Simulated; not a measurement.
# KRbCdSe2O6: the cost of one run

All numbers below are computed with an electronic-structure code (DFT PBE, plane waves, PAW, scalar-relativistic, no spin polarisation).

**1. The structure to begin with**

The cell holds 11 atoms (CdKO6RbSe2): a = 5.810 Å, b = 5.688 Å, c = 7.393 Å, α = 67.78°, β = 111.68°, γ = 119.64°.

As a file:

```
CELL_PARAMETERS angstrom
5.80958 0.05344 0.06264
-2.85851 4.91728 -0.02523
-2.81795 1.62930 6.63790
ATOMIC_POSITIONS crystal
Cd 0.00564 0.99989 0.01346
Rb 0.80232 0.18522 0.41673
K 0.19849 0.80334 0.57943
Se 0.62424 0.36965 0.88121
Se 0.38250 0.63628 0.11401
O 0.74657 0.27107 0.76431
O 0.73014 0.71875 0.76757
O 0.28543 0.25473 0.78403
O 0.25577 0.75981 0.22662
O 0.72412 0.74888 0.22762
O 0.24993 0.28672 0.23210
```

**2. Dynamics**

The input, input.yaml:

```yaml
crystal:
  lattice:
    - [5.809577, 0.053435, 0.062636]
    - [-2.858513, 4.917278, -0.02523]
    - [-2.817949, 1.629296, 6.637901]
  atoms:
    - { symbol: Cd, position: [0.005636, 0.999889, 0.013459] }
    - { symbol: Rb, position: [0.802322, 0.185216, 0.416726] }
    - { symbol: K, position: [0.198493, 0.803343, 0.579426] }
    - { symbol: Se, position: [0.624241, 0.369647, 0.881211] }
    - { symbol: Se, position: [0.3825, 0.636276, 0.114007] }
    - { symbol: O, position: [0.746571, 0.271065, 0.76431] }
    - { symbol: O, position: [0.730142, 0.718746, 0.767568] }
    - { symbol: O, position: [0.285431, 0.254729, 0.784029] }
    - { symbol: O, position: [0.25577, 0.759807, 0.226615] }
    - { symbol: O, position: [0.72412, 0.748883, 0.227619] }
    - { symbol: O, position: [0.249933, 0.286724, 0.232099] }
kpoints:
  mp_grid: { grid: [3, 3, 2] }
magnetization:
  spin_polarized: false
scf:
  occupations: { method: fermi_dirac, width: 0.1 }
hamiltonian:
  pseudopotentials: { kind: paw }
  xc: pbe
basis:
  ecutwfc: 420
md:
  timestep: 1.0
  n_steps: 60
  ensemble: nve
  temperature: 600.0
  initial_velocities: maxwell_boltzmann
  seed: 731082
```

The run is started by

```sh
dft run input.yaml --threads 2 --pin off --max-ram 2560MiB --backend cpu --events-out ev --progress --plain --runs-dir out
```

Q: Estimate wall time and peak memory on 2 threads of an Arm CPU, shared host.

About 4 min, with a peak of 0.56 GiB.
